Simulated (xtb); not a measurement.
# C2H3ClGeO (SMILES Cl[C]1=C[O][GeH2]1) at GFN2-xTB

Aim: a geometry optimisation of C2H3ClGeO. 

The results are computed with xtb 6.7.1.

4 further runs of the same task are left out: 4 set aside as unsound or not needed.

### Step 1. The structure to begin with

The species is C2H3ClGeO (8 atoms), meant as a singlet with charge 0. SMILES: `Cl[C]1=C[O][GeH2]1`. All atoms were displaced at random from a relaxed shape. The run starts from this shape.

Bond lengths: Cl1–C2 1.642 Å, C2–C3 1.318 Å, C3–O4 1.304 Å, C2–Ge5 2.056 Å, O4–Ge5 1.918 Å, C3–H6 1.092 Å, Ge5–H7 1.463 Å, Ge5–H8 1.597 Å. Some angles: Cl1–C2–C3 134.5°, Cl1–C2–Ge5 139.0°, C3–C2–Ge5 86.4°, C2–C3–O4 113.7°, C3–O4–Ge5 92.8°, C2–Ge5–O4 67.0°, C2–C3–H6 122.6°, O4–C3–H6 123.6°, C2–Ge5–H7 128.2°, C2–Ge5–H8 119.1°.

### Step 2. A structure relaxation at GFN2-xTB

start.xyz

```xyz
8
start
Cl    -0.444350     1.046680     2.401740
C     -0.059200     0.346260     0.967080
C      0.991870    -0.302490     0.507810
O      0.865690    -0.698190    -0.728660
Ge    -0.909180     0.013300    -0.875530
H      1.874040    -0.501780     1.119200
H     -1.770890    -1.094600    -1.288070
H     -0.791400     1.140830    -2.000840
```

The run is started by

```sh
$ xtb start.xyz -o vtight > out.txt 2> xtb.err
```

The program printed:

```text
* xtb version 6.7.1
[...]
          :  # basis functions                  35          :
[...]
          :  # electrons                        28          :
[...]
          :  Hamiltonian                  GFN2-xTB          :
[...]
          :  net charge                          0          :
          :  unpaired electrons                  0          :
[...]
   *** convergence criteria satisfied after 14 iterations ***
[...]
   *** GEOMETRY OPTIMIZATION CONVERGED AFTER 10 ITERATIONS ***
[...]
   *** convergence criteria satisfied after 3 iterations ***
[...]
         ::                     SUMMARY                     ::
         :::::::::::::::::::::::::::::::::::::::::::::::::::::
         :: total energy             -16.302934147707 Eh    ::
         :: gradient norm              0.000137995090 Eh/a0 ::
         :: HOMO-LUMO gap              3.990250736449 eV    ::
         ::.................................................::
         :: SCC energy               -16.405999813487 Eh    ::
         :: -> isotropic ES            0.020331163149 Eh    ::
         :: -> anisotropic ES         -0.001830494899 Eh    ::
         :: -> anisotropic XC          0.001849997186 Eh    ::
         :: -> dispersion             -0.005382129480 Eh    ::
         :: repulsion energy           0.103065665780 Eh    ::
         :: add. restraining           0.000000000000 Eh    ::
         :: total charge              -0.000000000000 e     ::
         :::::::::::::::::::::::::::::::::::::::::::::::::::::
[...]
        14        2.0000           -0.3855699             -10.4919 (HOMO)
        15                         -0.2389309              -6.5016 (LUMO)
[...]
     #   Z          covCN         q      C6AA      α(0)
     1  17 Cl       0.915    -0.153   103.928    15.596
     2   6 C        2.773    -0.004    28.115     8.684
     3   6 C        3.382     0.107    22.449     7.374
     4   8 O        1.629    -0.349    19.908     6.023
     5  32 Ge       4.125     0.239   166.621    23.162
     6   1 H        0.926     0.060     2.199     2.319
     7   1 H        0.935     0.050     2.313     2.378
     8   1 H        0.935     0.050     2.313     2.378
[...]
molecular dipole:
                 x           y           z       tot (Debye)
 q only:       -0.644       0.059      -0.683
   full:       -0.488       0.108      -0.336       1.531
molecular quadrupole (traceless):
[...]
          | TOTAL ENERGY              -16.302934147707 Eh   |
          | GRADIENT NORM               0.000137995090 Eh/α |
          | HOMO-LUMO GAP               3.990250736449 eV   |
           -------------------------------------------------
[...]
```

Standard error:

```text
normal termination of xtb
```

It also wrote xtbopt.xyz:

```text
8
 energy: -16.302934147707 gnorm: 0.000137995090 xtb: 6.7.1
Cl          -0.51315177772282        1.04973182544659        2.41390621658286
C           -0.11094603970690        0.34393459499474        0.91544434993882
C            0.99967046025372       -0.29780826715611        0.53980562558479
O            0.89087502491954       -0.69775656233601       -0.75768708740064
Ge          -0.83481818771332        0.04956878211832       -0.89290438601050
H            1.90920537832047       -0.53176057110135        1.07004069813414
H           -1.79397409273548       -1.07377444416286       -1.21435342099516
H           -0.79028076561521        1.10787464219667       -1.97152199583431
```

It took 0.73 s on 1 thread of Intel Xeon at 2.50GHz (Skylake/Cascade Lake), shared host.

The path in brief:

```tsv
step	energy from the first frame kept (eV)
0	0.0000
1	-0.1610
2	-0.2179
3	-0.2342
4	-0.2406
5	-0.2420
6	-0.2424
7	-0.2425
8	-0.2425
9	-0.2425
```

After the run. Bond lengths: Cl1–C2 1.704 Å, C2–C3 1.337 Å, C3–O4 1.362 Å, C2–Ge5 1.970 Å, O4–Ge5 1.885 Å, C3–H6 1.078 Å, Ge5–H7 1.512 Å, Ge5–H8 1.512 Å. Some angles: Cl1–C2–C3 129.9°, Cl1–C2–Ge5 141.5°, C3–C2–Ge5 88.6°, C2–C3–O4 110.0°, C3–O4–Ge5 91.4°, C2–Ge5–O4 69.9°, C2–C3–H6 131.8°, O4–C3–H6 118.2°, C2–Ge5–H7 122.6°, C2–Ge5–H8 122.7°.

### Step 3. What came out

Level: GFN2-xTB.

```
                      quantity          value
       total energy at the end   -16.30293 Eh
                 dipole moment         1.53 D
                   HOMO energy      -10.49 eV
                   LUMO energy       -6.50 eV
                 HOMO–LUMO gap        3.99 eV
             dispersion energy  -14.13 kJ/mol
mean polarisability (D4 model)     67.9 bohr³
```

**Reading.** At the final geometry: Bond lengths: Cl1–C2 1.704 Å, C2–C3 1.337 Å, C3–O4 1.362 Å, C2–Ge5 1.970 Å, O4–Ge5 1.885 Å, C3–H6 1.078 Å, Ge5–H7 1.512 Å, Ge5–H8 1.512 Å. Some angles: Cl1–C2–C3 129.9°, Cl1–C2–Ge5 141.5°, C3–C2–Ge5 88.6°, C2–C3–O4 110.0°, C3–O4–Ge5 91.4°, C2–Ge5–O4 69.9°, C2–C3–H6 131.8°, O4–C3–H6 118.2°, C2–Ge5–H7 122.6°, C2–Ge5–H8 122.7°. The optimisation took 10 steps and changed the energy by -0.243 eV. Mulliken charges run from -0.35 on O4 to +0.24 on Ge5.
